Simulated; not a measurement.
**YSb: the cell at several levels of theory**

Cell and atoms of YSb built on the wurtzite prototype are relaxed in turn with PBE and r2SCAN. This is a trial cell built on a prototype, not taken from a measured structure, and it needn't be the compound's ground state.

The runs shown are made with an electronic-structure code. PAW datasets, plane waves, zero pressure. All values are calculated for a non-magnetic cell, which may be hypothetical.

### 1 The cell

The symmetry is P6_3mc (No. 186, hexagonal); a = 5.251 Å, c = 8.574 Å in the conventional setting, 51.18 Å³ an atom. Y is bonded to 4 Sb at 3.22 Å; Sb is bonded to 4 Y at 3.22 Å.

The structure in full:

```
CELL_PARAMETERS angstrom
5.25056 0.00000 0.00000
-2.62528 4.54712 0.00000
0.00000 0.00000 8.57417
ATOMIC_POSITIONS crystal
Y 0.33333 0.66667 0.00000
Y 0.66667 0.33333 0.50000
Sb 0.33333 0.66667 0.37500
Sb 0.66667 0.33333 0.87500
```

### 2 Relaxing with PBE

input.yaml reads:

```yaml
crystal:
  lattice:
    - [5.2505629133, 0.0, 0.0]
    - [-2.6252814567, 4.5471208671, 0.0]
    - [0.0, 0.0, 8.5741692374]
  atoms:
    - { symbol: "Y", position: [0.3333333333, 0.6666666667, 0.0] }
    - { symbol: "Y", position: [0.6666666667, 0.3333333333, 0.5] }
    - { symbol: Sb, position: [0.3333333333, 0.6666666667, 0.375] }
    - { symbol: Sb, position: [0.6666666667, 0.3333333333, 0.875] }
kpoints:
  mp_grid: { grid: [6, 6, 4] }
hamiltonian:
  xc: pbe
scf:
  occupations: { method: fermi_dirac, width: 0.02 }
relax:
  f_tol: 0.005
  cell: {}
```

Command:

```bash
$ dft run input.yaml --threads 2 --pin off --max-ram 2211MiB --backend cpu --events-out ev --progress --plain --runs-dir out
```

Output:

```text
Warning: RAYON_NUM_THREADS=2 ignored (pool sized by the plan → 2); use --threads N
Engine: dft, aarch64-unknown-linux-gnu
Pseudopotentials: kind: paw
Pseudopotential: Y, paw, valence charge 11, recommended cutoff 420 eV (normal), Y.paw
Pseudopotential: Sb, paw, valence charge 15, recommended cutoff 420 eV (normal), Sb.paw
Functional definition: PBE
  parameter kappa = 0.804
  parameter beta = 0.06672455060314922
  exchange = pbe_x(kappa = kappa, mu = beta*pi^2/3)
  correlation = pbe_c(beta = beta)
Crystal: 4 atoms, lattice volume = 204.708 Å³
Basis set: ecut = 420 eV, 3995 PW (Γ), exchange–correlation on 72×72×120 points (8 copies of the dense FFT grid, shifted against one another)
Bands: 32, of which v1, the nominal top of the filled ones, is band 26 counted from 1 (25 counted from 0)
Symmetry: 12 space group operations
Space group: P63mc (ITA 186), of the structure as read, at distance tolerance 5.9e-5 Å
k-points: 21 of 144 (time reversal used)
Non-local potential: Y, projectors of the file, l = 0: 3, l = 1: 2, l = 2: 2, l = 3: 1
Non-local potential: Sb, projectors of the file, l = 0: 2, l = 1: 2, l = 2: 2, l = 3: 2
PAW form: soft (Blöchl's): semilocal exchange-correlation on the pseudo side does not see the compensation charge
PAW one-centre angular grid: Y, 590 points (default); XC on 64 Gauss nodes
PAW one-centre angular grid: Sb, 590 points (default); XC on 64 Gauss nodes
Initial density: superposition of atomic densities (neutral atoms: chi_scale 0, normalization atom), corrected by the library's trained network
Initial wavefunctions: pseudopotential atomic-orbital guess
Functional: x = pbe(κ = 0.804, μ = 0.2195149727645171), c = pbe(β = 0.06672455060314922)
SCF iter   1: F=—  HF=-20668.280349 eV  |F-HF|=—  |Δ(HF+E_count)|=         —  Δρ=2.79e-3  dr2=4.63e-2  ethr=1.77e-3  ⟨swp⟩=7.3  Hψ=2697  notcnv=0
preconditioner: auto → Resta (q_TF=auto, 2.171 Å⁻¹)  ε∞=5.7  [insulator: Δε(μ)=1.747 eV  Ē_g=4.771 eV  σ=0.020 eV  W_gap=1.00  n_scr=34 (ndim 8)  ℏωp=10.4 eV  f_vac=0.113  D(μ)=0.00/eV (n_scr^D=0)  ε∞_Penn≈5.7]
SCF iter   2: F=—  HF=-20668.271905 eV  |F-HF|=—  |Δ(HF+E_count)|=   8.44e-3  Δρ=1.05e-3  dr2=4.51e-3  ethr=8.90e-5  ⟨swp⟩=2.8  Hψ=1145  notcnv=0  defer=31
SCF iter   3: F=—  HF=-20668.271629 eV  |F-HF|=—  |Δ(HF+E_count)|=   2.76e-4  Δρ=3.67e-4  dr2=3.19e-4  ethr=8.68e-6  ⟨swp⟩=2.0  Hψ=868  notcnv=0  defer=31
SCF iter   4: F=—  HF=-20668.271846 eV  |F-HF|=—  |Δ(HF+E_count)|=   2.17e-4  Δρ=9.30e-5  dr2=3.66e-5  ethr=6.13e-7  ⟨swp⟩=2.0  Hψ=806  notcnv=0  defer=31
SCF iter   5: F=—  HF=-20668.271944 eV  |F-HF|=—  |Δ(HF+E_count)|=   9.83e-5  Δρ=2.78e-5  dr2=3.22e-6  ethr=7.04e-8  ⟨swp⟩=2.0  Hψ=810  notcnv=0  defer=31
SCF iter   6: F=—  HF=-20668.271951 eV  |F-HF|=—  |Δ(HF+E_count)|=   7.47e-6  Δρ=8.51e-6  dr2=2.62e-7  ethr=6.20e-9  ⟨swp⟩=2.0  Hψ=809  notcnv=0  defer=31
SCF iter   7: F=-20668.271952 eV  HF=-20668.271952 eV  |F-HF|=3.11e-8  |Δ(HF+E_count)|=   7.96e-7  Δρ=2.13e-6  dr2=2.20e-8  ethr=1.92e-10  ⟨swp⟩=5.0  Hψ=2142  notcnv=0
SCF 1 converged in 7 iterations: F = -20668.271952 eV  dr2 = 2.20e-8
relax step   1: F+E_penalty+E_count = -20668.27195219 eV  Δ(F+E_penalty+E_count) = +0.000e0 eV  max|allowed force component| = 8.357e-2 eV/Å  Δτ_max = 0.0000 Å  P = -5.115 GPa  Ω = 204.708 Å³  (7 SCF iters, dr2 threshold 1.00e-7 eV, accepted)
Crystal: 4 atoms, lattice volume = 179.166 Å³
Basis set: ecut = 420 eV, 3501 PW (Γ), exchange–correlation on 72×72×120 points (8 copies of the dense FFT grid, shifted against one another)
Initial density: handed on by an earlier stage of this run
Initial wavefunctions: those handed on with the density
iter 1 solved again at ethr=9.77e-5 eV; its pass at ethr=3.10e-3 eV (dr2=5.08e-2 eV) is discarded
SCF iter   1: F=—  HF=-20668.914210 eV  |F-HF|=—  |Δ(HF+E_count)|=         —  Δρ=3.71e-3  dr2=5.11e-2  ethr=9.77e-5  ⟨swp⟩=2.1  Hψ=3837  notcnv=0
preconditioner: auto → Resta (q_TF=auto, 2.220 Å⁻¹)  ε∞=6.1  [insulator: Δε(μ)=1.626 eV  Ē_g=4.929 eV  σ=0.020 eV  W_gap=1.00  n_scr=34 (ndim 8)  ℏωp=11.1 eV  f_vac=0.058  D(μ)=0.00/eV (n_scr^D=0)  ε∞_Penn≈6.1]
SCF iter   2: F=—  HF=-20668.904787 eV  |F-HF|=—  |Δ(HF+E_count)|=   9.42e-3  Δρ=1.95e-3  dr2=1.31e-2  ethr=9.77e-5  ⟨swp⟩=2.8  Hψ=954  notcnv=0
SCF iter   3: F=—  HF=-20668.903975 eV  |F-HF|=—  |Δ(HF+E_count)|=   8.12e-4  Δρ=6.43e-4  dr2=2.07e-3  ethr=2.53e-5  ⟨swp⟩=2.1  Hψ=928  notcnv=0
SCF iter   4: F=—  HF=-20668.904512 eV  |F-HF|=—  |Δ(HF+E_count)|=   5.38e-4  Δρ=1.99e-4  dr2=1.35e-4  ethr=3.99e-6  ⟨swp⟩=2.0  Hψ=886  notcnv=0
SCF iter   5: F=—  HF=-20668.904731 eV  |F-HF|=—  |Δ(HF+E_count)|=   2.19e-4  Δρ=7.52e-5  dr2=1.70e-5  ethr=2.59e-7  ⟨swp⟩=2.5  Hψ=1114  notcnv=0
SCF iter   6: F=—  HF=-20668.904779 eV  |F-HF|=—  |Δ(HF+E_count)|=   4.83e-5  Δρ=2.09e-5  dr2=1.76e-6  ethr=3.27e-8  ⟨swp⟩=2.0  Hψ=840  notcnv=0
SCF iter   7: F=-20668.904786 eV  HF=-20668.904786 eV  |F-HF|=3.34e-7  |Δ(HF+E_count)|=   6.18e-6  Δρ=6.48e-6  dr2=1.50e-7  ethr=7.69e-10  ⟨swp⟩=5.0  Hψ=2200  notcnv=0
SCF 2 converged in 7 iterations: F = -20668.904786 eV  dr2 = 1.50e-7
relax step   2: F+E_penalty+E_count = -20668.90478593 eV  Δ(F+E_penalty+E_count) = -6.328e-1 eV  max|allowed force component| = 5.231e-2 eV/Å  Δτ_max = 0.0159 Å  P = -2.327 GPa  Ω = 179.166 Å³  energy of the carried Pulay correction = +1.599e-3 eV  (7 SCF iters, dr2 threshold 4.00e-7 eV, accepted)
Crystal: 4 atoms, lattice volume = 163.829 Å³
Basis set: ecut = 420 eV, 3223 PW (Γ), exchange–correlation on 72×72×120 points (8 copies of the dense FFT grid, shifted against one another)
iter 1 solved again at ethr=5.72e-5 eV; its pass at ethr=3.10e-3 eV (dr2=2.97e-2 eV) is discarded
SCF iter   1: F=—  HF=-20669.044686 eV  |F-HF|=—  |Δ(HF+E_count)|=         —  Δρ=3.56e-3  dr2=3.09e-2  ethr=5.72e-5  ⟨swp⟩=2.0  Hψ=3857  notcnv=0
preconditioner: auto → Resta (q_TF=auto, 2.253 Å⁻¹)  ε∞=6.0  [insulator: Δε(μ)=1.632 eV  Ē_g=5.180 eV  σ=0.020 eV  W_gap=1.00  n_scr=34 (ndim 8)  ℏωp=11.6 eV  f_vac=0.053  D(μ)=0.00/eV (n_scr^D=0)  ε∞_Penn≈6.0]
SCF iter   2: F=—  HF=-20669.039116 eV  |F-HF|=—  |Δ(HF+E_count)|=   5.57e-3  Δρ=1.87e-3  dr2=7.49e-3  ethr=5.72e-5  ⟨swp⟩=2.4  Hψ=944  notcnv=0
SCF iter   3: F=—  HF=-20669.038847 eV  |F-HF|=—  |Δ(HF+E_count)|=   2.69e-4  Δρ=5.29e-4  dr2=9.73e-4  ethr=1.44e-5  ⟨swp⟩=2.0  Hψ=924  notcnv=0
SCF iter   4: F=—  HF=-20669.039125 eV  |F-HF|=—  |Δ(HF+E_count)|=   2.79e-4  Δρ=1.94e-4  dr2=1.16e-4  ethr=1.87e-6  ⟨swp⟩=2.9  Hψ=1120  notcnv=0
SCF iter   5: F=—  HF=-20669.039237 eV  |F-HF|=—  |Δ(HF+E_count)|=   1.11e-4  Δρ=6.13e-5  dr2=9.14e-6  ethr=2.23e-7  ⟨swp⟩=2.0  Hψ=1176  notcnv=0
SCF iter   6: F=—  HF=-20669.039257 eV  |F-HF|=—  |Δ(HF+E_count)|=   2.05e-5  Δρ=1.96e-5  dr2=1.26e-6  ethr=1.76e-8  ⟨swp⟩=2.0  Hψ=838  notcnv=0
SCF iter   7: F=-20669.039261 eV  HF=-20669.039261 eV  |F-HF|=1.68e-7  |Δ(HF+E_count)|=   3.21e-6  Δρ=7.00e-6  dr2=1.27e-7  ethr=7.69e-10  ⟨swp⟩=5.0  Hψ=2193  notcnv=0
SCF 3 converged in 7 iterations: F = -20669.039261 eV  dr2 = 1.27e-7
relax step   3: F+E_penalty+E_count = -20669.03926071 eV  Δ(F+E_penalty+E_count) = -1.345e-1 eV  max|allowed force component| = 1.173e-1 eV/Å  Δτ_max = 0.0354 Å  P = +0.544 GPa  Ω = 163.829 Å³  energy of the carried Pulay correction = +2.665e-3 eV  (7 SCF iters, dr2 threshold 4.00e-7 eV, accepted)
[... 12 lines left out ...]
relax step   4: F+E_penalty+E_count = -20669.18379879 eV  Δ(F+E_penalty+E_count) = -1.445e-1 eV  max|allowed force component| = 1.914e-1 eV/Å  Δτ_max = 0.0989 Å  P = +0.307 GPa  Ω = 161.134 Å³  energy of the carried Pulay correction = +2.862e-3 eV  (7 SCF iters, dr2 threshold 4.00e-7 eV, accepted)
[... 12 lines left out ...]
relax step   5: F+E_penalty+E_count = -20669.45616499 eV  Δ(F+E_penalty+E_count) = -2.724e-1 eV  max|allowed force component| = 3.769e-1 eV/Å  Δτ_max = 0.1115 Å  P = -0.728 GPa  Ω = 159.089 Å³  energy of the carried Pulay correction = +3.013e-3 eV  (7 SCF iters, dr2 threshold 4.00e-7 eV, accepted)
[... 12 lines left out ...]
relax step   6: F+E_penalty+E_count = -20669.82181459 eV  Δ(F+E_penalty+E_count) = -3.656e-1 eV  max|allowed force component| = 5.022e-1 eV/Å  Δτ_max = 0.1169 Å  P = -0.997 GPa  Ω = 154.156 Å³  energy of the carried Pulay correction = +3.385e-3 eV  (7 SCF iters, dr2 threshold 4.00e-7 eV, accepted)
[... 12 lines left out ...]
relax step   7: F+E_penalty+E_count = -20670.04779907 eV  Δ(F+E_penalty+E_count) = -2.260e-1 eV  max|allowed force component| = 2.898e-1 eV/Å  Δτ_max = 0.1133 Å  P = +1.151 GPa  Ω = 145.110 Å³  energy of the carried Pulay correction = +4.095e-3 eV  (7 SCF iters, dr2 threshold 4.00e-7 eV, accepted)
[... 11 lines left out ...]
relax step   8: F+E_penalty+E_count = -20670.07583759 eV  Δ(F+E_penalty+E_count) = -2.804e-2 eV  max|allowed force component| = 4.516e-3 eV/Å  Δτ_max = 0.0432 Å  P = -0.051 GPa  Ω = 148.472 Å³  energy of the carried Pulay correction = +3.827e-3 eV  (6 SCF iters, dr2 threshold 4.00e-7 eV, accepted)
[... 10 lines left out ...]
relax step   9: F+E_penalty+E_count = -20670.07668469 eV  Δ(F+E_penalty+E_count) = -8.471e-4 eV  max|allowed force component| = 4.693e-4 eV/Å  Δτ_max = 0.0008 Å  P = +0.009 GPa  Ω = 148.380 Å³  energy of the carried Pulay correction = +3.834e-3 eV  (4 SCF iters, dr2 threshold 4.00e-7 eV, accepted)
Basis set: ecut = 420 eV, 2943 PW (Γ), exchange–correlation on 72×72×90 points (8 copies of the dense FFT grid, shifted against one another)
Initial wavefunctions: pseudopotential atomic-orbital guess (no wavefunctions were taken with the density)
iter 1 solved again at ethr=6.12e-7 eV; its pass at ethr=3.10e-3 eV (dr2=3.18e-4 eV) is discarded
SCF iter   1: F=—  HF=-20670.074861 eV  |F-HF|=—  |Δ(HF+E_count)|=         —  Δρ=1.04e-4  dr2=1.81e-6  ethr=6.12e-7  ⟨swp⟩=3.0  Hψ=4406  notcnv=0
preconditioner: auto → Resta (q_TF=auto, 2.291 Å⁻¹)  ε∞=5.7  [insulator: Δε(μ)=0.226 eV  Ē_g=5.643 eV  σ=0.020 eV  W_gap=0.51  n_scr=22 (ndim 8)  ℏωp=12.2 eV  f_vac=0.096  D(μ)=0.36/eV (n_scr^D=0)  ε∞_Penn≈5.7]
SCF iter   2: F=—  HF=-20670.074863 eV  |F-HF|=—  |Δ(HF+E_count)|=   2.06e-6  Δρ=5.44e-5  dr2=5.47e-7  ethr=3.49e-9  ⟨swp⟩=2.1  Hψ=992  notcnv=0
SCF iter   3: F=—  HF=-20670.074865 eV  |F-HF|=—  |Δ(HF+E_count)|=   2.27e-6  Δρ=2.86e-6  dr2=1.85e-8  ethr=1.05e-9  ⟨swp⟩=2.0  Hψ=1176  notcnv=0
SCF iter   4: F=—  HF=-20670.074865 eV  |F-HF|=—  |Δ(HF+E_count)|=   2.60e-9  Δρ=8.46e-7  dr2=3.15e-9  ethr=3.57e-11  ⟨swp⟩=2.0  Hψ=833  notcnv=0
SCF iter   5: F=—  HF=-20670.074865 eV  |F-HF|=—  |Δ(HF+E_count)|=   1.17e-9  Δρ=5.30e-7  dr2=6.26e-10  ethr=6.05e-12  ⟨swp⟩=2.0  Hψ=806  notcnv=0
SCF iter   6: F=—  HF=-20670.074865 eV  |F-HF|=—  |Δ(HF+E_count)|=  3.09e-10  Δρ=1.62e-7  dr2=7.49e-11  ethr=1.20e-12  ⟨swp⟩=3.0  Hψ=1144  notcnv=0
SCF iter   7: F=-20670.074865 eV  HF=-20670.074865 eV  |F-HF|=3.64e-12  |Δ(HF+E_count)|=  6.55e-11  Δρ=4.71e-8  dr2=5.95e-12  ethr=1.00e-12  ⟨swp⟩=5.0  Hψ=2191  notcnv=0
SCF 10 converged in 7 iterations: F = -20670.074865 eV  dr2 = 5.95e-12
relax step  10: F+E_penalty+E_count = -20670.07486527 eV  Δ(F+E_penalty+E_count) = +1.819e-3 eV  max|allowed force component| = 4.813e-4 eV/Å  Δτ_max = 0.0000 Å  P = +0.004 GPa  Ω = 148.380 Å³  stress off target by 4.73e-3 GPa  SCF on the basis re-selected at this cell (its energy is not comparable with the rows above)  (7 SCF iters)
basis re-selected at this cell: Δ(F+E_penalty+E_count) = +1.819e-3 eV, ΔP = -0.005 GPa vs the last step (what re-selecting the basis moved, of the pressure what is left beyond the Pulay correction that the steps carried, after the strain that the cell walked since its last selection, with what the two solves' SCF thresholds leave and, on support functions, any second-order correction that the steps lacked; it is no measure of the basis error at this ecutwfc). The dense FFT grid was sized anew with the basis: this SCF ran on 36×36×45 points, the steps before it on 36×36×60, so part of this shift can come from that change (see relax.cell in the input reference). This SCF's stress stands 4.73e-3 GPa from its target on what of the cell is left free (relax.cell.stress_tol is 5.00e-2 GPa) and its largest allowed force component is 4.81e-4 eV/Å (relax.f_tol is 5.00e-3 eV/Å): within both
SCF converged after 7 iterations
Free energy (F): -20670.074865 eV
Harris-Foulkes:  -20670.074865 eV  (|F-HF|=3.64e-12)
Internal energy: -20670.074457 eV  (E = F + TS)
E sigma→0 (E₀):  -20670.074661 eV
Entropy (-TS):   -0.000409 eV (-0.102 meV/atom)
Fermi energy:    7.359233 eV
--- Per-component energies (eV) ---
  E_band       = -682.382393
  E_kinetic    = 1024.677817
  E_local      = -5385.696049  (includes V_loc(G=0)·N_el)
  E_nonlocal   = 826.162076
  E_hartree    = 2272.790000
  E_xc         = -623.965163
  E_vxc        = -591.321388  (∫ρ·V_xc dr)
  E_paw        = -14804.824275  (= ΣΔE_a)
  E_vpaw       = -1101.784808  (= ΣTr[D̂ρ^β])
  E_aug_tail   = 0.000003  (compensation charges beyond the density's cutoff)
  E_ewald      = -3979.218866
  E_smearing   = -0.000409  (= −TS)
  E_closure    = -0.000000  (closes the sum)
  Σ components = -20670.074865   (vs F -20670.074865, Δ=0.00e0)
--- Forces (eV/Å), atoms counted from 1 ---
  atom   1  Y     -0.00000000     0.00000000    -0.00048126
  atom   2  Y      0.00000000    -0.00000000    -0.00048126
  atom   3  Sb    -0.00000000     0.00000000     0.00048132
  atom   4  Sb     0.00000000    -0.00000000     0.00048132
  max |Σ_I F_I| component: 1.10e-7 eV/Å
--- Stress (GPa, compression-positive) ---
        0.003140       0.000000      -0.000000
        0.000000       0.003140       0.000000
       -0.000000       0.000000       0.004733
  P = ⅓ Tr σ = 0.0037 GPa (0.037 kbar)
--- Relaxed structure (9 steps of the walk, 9 accepted, 1 SCFs on fresh bases) ---
  F+E_penalty+E_count = -20670.07486527 eV   max|allowed force component| = 4.813e-4 eV/Å   (the final SCF, on the basis selected at the relaxed cell)
  cell:  # Å, volume = 148.3802 Å³
    - [5.2857044093650725, 2.9060681048703978e-11, 1.6256207532266028e-19]
    - [-2.642852204707703, 4.577554295391043, 2.3710239568664755e-17]
    - [2.654638687542667e-19, 4.4861909339160445e-17, 6.132527679614471]
  atoms:
    - { symbol: Y, position: [0.3333333333333333, 0.6666666666666666, -0.062489732616579134] }
    - { symbol: Y, position: [0.6666666666666665, 0.3333333333333333, 0.43751026738342086] }
    - { symbol: Sb, position: [0.3333333333333333, 0.6666666666666666, 0.4374897326165791] }
    - { symbol: Sb, position: [0.6666666666666665, 0.3333333333333333, 0.9374897326165791] }
```

Run time: 82 s. Hardware: 2 threads of Arm Neoverse N1, shared host; peak memory 0.51 GiB.

Step by step:

| step | energy change (meV/atom) | largest force (eV/Å) | pressure (GPa) | volume (Å³/atom) |
| --- | --- | --- | --- | --- |
| 1 | 0.0 | 0.0836 | -5.11 | 51.177 |
| 2 | -158.2 | 0.0523 | -2.33 | 44.791 |
| 3 | -191.8 | 0.1173 | 0.54 | 40.957 |
| 4 | -228.0 | 0.1914 | 0.31 | 40.284 |
| 5 | -296.1 | 0.3769 | -0.73 | 39.772 |
| 6 | -387.5 | 0.5022 | -1.00 | 38.539 |
| 7 | -444.0 | 0.2898 | 1.15 | 36.278 |
| 8 | -451.0 | 0.0045 | -0.05 | 37.118 |
| 9 | -451.2 | 0.0005 | 0.01 | 37.095 |
| 10 | -450.7 | 0.0005 | 0.00 | 37.095 |

Step 10 solves the same cell on a plane-wave basis chosen anew, so the energy can jump there without a move.

The table lists every geometry solved, with passes on a fresh basis, whose energies don't compare exactly with the rows above.

```
                       before     after    change
     volume (Å³/atom)  51.177    37.095  -27.52 %
shortest distance (Å)   3.215     3.052   -5.09 %
          space group  P6_3mc  P6_3/mmc   changed
```

### 3 r2SCAN: cell and atoms

It starts from the cell of step 2.

input.yaml reads:

```yaml
crystal:
  lattice:
    - [5.2857044094, 0.0, 0.0]
    - [-2.6428522047, 4.5775542954, 0.0]
    - [0.0, 0.0, 6.1325276796]
  atoms:
    - { symbol: "Y", position: [0.3333333333, 0.6666666667, -0.0624897326] }
    - { symbol: "Y", position: [0.6666666667, 0.3333333333, 0.4375102674] }
    - { symbol: Sb, position: [0.3333333333, 0.6666666667, 0.4374897326] }
    - { symbol: Sb, position: [0.6666666667, 0.3333333333, 0.9374897326] }
kpoints:
  mp_grid: { grid: [6, 6, 4] }
hamiltonian:
  xc: r2scan
scf:
  occupations: { method: fermi_dirac, width: 0.02 }
relax:
  f_tol: 0.005
  cell: {}
```

Command:

```bash
$ dft run input.yaml --threads 2 --pin off --max-ram 2211MiB --backend cpu --events-out ev --progress --plain --runs-dir out
```

Output, shortened:

```text
Warning: RAYON_NUM_THREADS=2 ignored (pool sized by the plan → 2); use --threads N
[...]
[... 1 set-up line as earlier in the session ...]
Pseudopotential: Y, paw, valence charge 11, recommended cutoff 500 eV (meta_gga), Y.paw
Pseudopotential: Sb, paw, valence charge 15, recommended cutoff 500 eV (meta_gga), Sb.paw
Functional definition: r2SCAN
[...]
Crystal: 4 atoms, lattice volume = 148.380 Å³
Basis set: ecut = 500 eV, 3779 PW (Γ), exchange–correlation on 160×160×180 points (64 copies of the dense FFT grid, shifted against one another)
Bands: 32, of which v1, the nominal top of the filled ones, is band 26 counted from 1 (25 counted from 0)
[... 1 set-up line as earlier in the session ...]
Space group: P63mc (ITA 186), of the structure as read, at distance tolerance 5.3e-5 Å
k-points: 21 of 144 (time reversal used)
[...]
  atom   4  Sb     0.00000000    -0.00000000     0.00001784
[...]
--- Stress (GPa, compression-positive) ---
       -0.002194      -0.000000       0.000000
        0.000000      -0.002194      -0.000000
        0.000000      -0.000000       0.005280
  P = ⅓ Tr σ = 0.0003 GPa (0.003 kbar)
--- Relaxed structure (3 steps of the walk, 3 accepted, 1 SCFs on fresh bases) ---
  F+E_penalty+E_count = -20722.34797954 eV   max|allowed force component| = 1.906e-5 eV/Å   (the final SCF, on the basis selected at the relaxed cell)
  cell:  # Å, volume = 147.7948 Å³
    - [5.274115798723019, 0.0, 3.1246743249052673e-34]
    - [-2.6370578993615097, 4.56751826419499, 6.580093761491733e-35]
    - [3.6252787335618605e-34, 2.974587678819988e-34, 6.135205413948585]
  atoms:
    - { symbol: Y, position: [0.3333333333333333, 0.6666666666666666, -0.06249965468319057] }
    - { symbol: Y, position: [0.6666666666666667, 0.3333333333333333, 0.4375003453168095] }
    - { symbol: Sb, position: [0.3333333333333333, 0.6666666666666666, 0.4374996546831906] }
    - { symbol: Sb, position: [0.6666666666666667, 0.3333333333333333, 0.9374996546831906] }
```

It took 55 s on 2 threads of Arm Neoverse N1, shared host; peak memory 0.73 GiB.

Ionic steps:

| step | energy change (meV/atom) | largest force (eV/Å) | pressure (GPa) | volume (Å³/atom) |
| --- | --- | --- | --- | --- |
| 1 | 0.0 | 0.0006 | -0.17 | 37.095 |
| 2 | -0.1 | 0.0002 | 0.14 | 36.838 |
| 3 | -0.2 | 0.0000 | 0.00 | 36.949 |
| 4 | -0.1 | 0.0000 | 0.00 | 36.949 |

The table lists every geometry solved, with passes on a fresh basis, whose energies don't compare exactly with the rows above.

|  | before | after | change |
| --- | --- | --- | --- |
| a (Å) | 5.286 | 5.274 | -0.22 % |
| c (Å) | 6.133 | 6.135 | +0.04 % |
| volume (Å³/atom) | 37.095 | 36.949 | -0.39 % |
| shortest distance (Å) | 3.052 | 3.045 | -0.22 % |
| space group | P6_3/mmc | P6_3/mmc | same |

### 4 All levels compared

| level | a (Å) | c (Å) | volume (Å³/atom) | space group | SCF geometries |
| --- | --- | --- | --- | --- | --- |
| PBE | 5.286 | 6.133 | 37.095 | P6_3/mmc | 10 |
| r2SCAN | 5.274 | 6.135 | 36.949 | P6_3/mmc | 4 |

What this shows: The first relaxation changed the volume by -27.5 % from the start. r2SCAN gives the smallest cell and PBE the largest; they differ by 0.4 % in volume, a mean of 0.1 % in length. The cell started from the wurtzite prototype, but the relaxation took it to the higher symmetry P6_3/mmc (No. 194), so the name no longer describes it.
